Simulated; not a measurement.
# GeNH₅: a barrier at many levels of theory

Aim: the barrier and energy of one elementary step (H2–H4 formed, Ge1–H4 broken, H2–N3 broken) from LDA up to coupled cluster, on fixed structures, to see where each rung fails.

The runs use an electronic-structure code, Gaussian basis; single points in def2-TZVPP on PBE0-D4/def2-TZVP structures.

Levels: SPW92, PBE-D4, BLYP-D4, r2SCAN-D4, B97M-V, PBE0-D4, B3LYP-D4, r2SCAN0-D4, BHLYP-D4, CAM-B3LYP-D4, wB97X-V, wB97M-V, B2PLYP, PBE-QIDH, RPA on PBE, Hartree-Fock, MP2, CCSD, CCSD(T). The reference is CCSD(T) at the basis limit, from triple and quadruple zeta. Zero-point energies come from PBE0-D4 vibrations.

Cores are frozen in the correlated methods. Filled d shells of the heavier atoms are correlated. B3LYP uses VWN-RPA correlation. B2PLYP carries no dispersion term here.

42 further runs of the same task are left out: 42 set aside as unsound or not needed.

## Step 1: Start, saddle and end, as given

Charge 0, multiplicity 1. The folders r, ts and p hold the start, the saddle and the end; their coordinates stand in the first inputs.

| pair | r (Å) | ts (Å) | p (Å) |
| --- | --- | --- | --- |
| H2–H4 | 2.682 | 0.953 | 0.748 |
| Ge1–H4 | 1.599 | 1.852 | 3.036 |
| H2–N3 | 1.012 | 1.466 | 3.728 |

## Step 2: SPW92/def2-TZVPP

r/in.yaml

```yaml
crystal:
  periodic: [false, false, false]
  atoms:
    - {symbol: Ge, position_ang: [0.216086, -0.905941, 1.118630]}
    - {symbol: H, position_ang: [-0.331225, 1.009461, -0.692670]}
    - {symbol: N, position_ang: [0.087713, 0.094888, -0.806708]}
    - {symbol: H, position_ang: [-1.293393, -0.433582, 1.353437]}
    - {symbol: H, position_ang: [0.788725, 0.474737, 1.686699]}
    - {symbol: H, position_ang: [1.010482, 0.206287, -1.209574]}
    - {symbol: H, position_ang: [-0.478386, -0.445749, -1.449713]}
basis:
  gaussian: {orbitals: def2-TZVPP}
hamiltonian: {xc: lda}
```

ts/in.yaml

```yaml
crystal:
  periodic: [false, false, false]
  atoms:
    - {symbol: Ge, position_ang: [0.092879, -0.951985, 0.910778]}
    - {symbol: H, position_ang: [-0.855946, 0.433472, 0.117551]}
    - {symbol: N, position_ang: [0.150727, -0.002931, -0.854676]}
    - {symbol: H, position_ang: [-1.259930, 0.311299, 0.972170]}
    - {symbol: H, position_ang: [1.015377, 0.170406, 1.562647]}
    - {symbol: H, position_ang: [0.937883, 0.598144, -1.043738]}
    - {symbol: H, position_ang: [-0.080990, -0.558306, -1.664632]}
basis:
  gaussian: {orbitals: def2-TZVPP}
hamiltonian: {xc: lda}
```

p/in.yaml

```yaml
crystal:
  periodic: [false, false, false]
  atoms:
    - {symbol: Ge, position_ang: [0.351085, -1.052913, 0.522198]}
    - {symbol: H, position_ang: [-1.615796, 1.070838, 1.378516]}
    - {symbol: N, position_ang: [0.732008, -0.386782, -1.123860]}
    - {symbol: H, position_ang: [-2.130126, 0.547724, 1.230579]}
    - {symbol: H, position_ang: [0.999366, 0.205775, 1.270975]}
    - {symbol: H, position_ang: [1.184403, 0.493043, -1.311930]}
    - {symbol: H, position_ang: [0.479061, -0.877585, -1.966378]}
basis:
  gaussian: {orbitals: def2-TZVPP}
hamiltonian: {xc: lda}
```

One command serves all of them, each in its own folder.

Run with:

```bash
$ dft run in.yaml --threads 2 --pin off --events-out ev --progress --plain --max-ram 4352MiB
```

Further steps of the session: PBE-D4/def2-TZVPP; BLYP-D4/def2-TZVPP; r2SCAN-D4/def2-TZVPP; B97M-V/def2-TZVPP; PBE0-D4/def2-TZVPP; B3LYP-D4/def2-TZVPP; r2SCAN0-D4/def2-TZVPP; BHLYP-D4/def2-TZVPP; CAM-B3LYP-D4/def2-TZVPP; wB97X-V/def2-TZVPP; wB97M-V/def2-TZVPP; B2PLYP/def2-TZVPP; PBE-QIDH/def2-TZVPP; RPA on PBE/def2-TZVPP; CCSD(T)/def2-TZVPP; MP2/def2-QZVPP; Vibrations of the start structure; Vibrations of the end structure.

Q: Predict the outcome of this session. Wanted: barrier, CCSD(T)/CBS; reverse barrier, CCSD(T)/CBS; step energy, CCSD(T)/CBS; barrier with zero-point energy; step energy with zero-point energy; imaginary mode at the saddle; largest T1 diagnostic.

As calculated:

| quantity | value |
| --- | --- |
| barrier, CCSD(T)/CBS | 37.0 kcal/mol |
| reverse barrier, CCSD(T)/CBS | 28.3 kcal/mol |
| step energy, CCSD(T)/CBS | +8.6 kcal/mol |
| barrier with zero-point energy | 33.1 kcal/mol |
| step energy with zero-point energy | +3.5 kcal/mol |
| imaginary mode at the saddle | 1294i cm⁻¹ |
| largest T1 diagnostic | 0.014 |

What this shows: The functionals run from CAM-B3LYP-D4, off by +0.1 kcal/mol, to SPW92, off by -7.8 kcal/mol, against CCSD(T)/CBS. r2SCAN0-D4 is as near within the digits shown. By rung, the mean size of the error is: LDA 7.8, GGA 4.7, meta-GGA 1.5, hybrid 1.5, range-separated hybrid 0.3, double hybrid 0.5 kcal/mol. PBE-D4 gives a barrier 5.3 kcal/mol too low, outside chemical accuracy (1 kcal/mol). The barrier rises with the share of exact exchange, from BLYP-D4 through B3LYP-D4 to BHLYP-D4 (-4.0, -1.2, +3.2 kcal/mol). Hartree-Fock, with no correlation, is off by +11.1 kcal/mol. Zero-point motion lowers the barrier by 3.9 kcal/mol.

Cost: 98 of the runs behind this (inputs of 2 to 7 atoms) needed 0.1 to 76 s of wall time each (median 1.9 s), on 2 threads of Arm Neoverse V1. Among them: CCSD(T)/def2-QZVPP (2 atoms), 0.2 s; PBE0-D4/def2-TZVPP (5 runs, 2 to 7 atoms), 0.1 to 1.8 s each; CAM-B3LYP-D4/def2-TZVPP (5 runs, 2 to 7 atoms), 0.15 to 1.9 s each; wB97X-V/def2-TZVPP (5 runs, 2 to 7 atoms), 0.2 to 5.5 s each; MP2/def2-QZVPP (4 runs, 5 to 7 atoms), 5.5 to 11 s each; PBE0-D4/def2-TZVP (2 runs, 7 atoms), 29 to 76 s each. Each time covers all that its run computed. The hosts were shared with other jobs. The program was a development build.
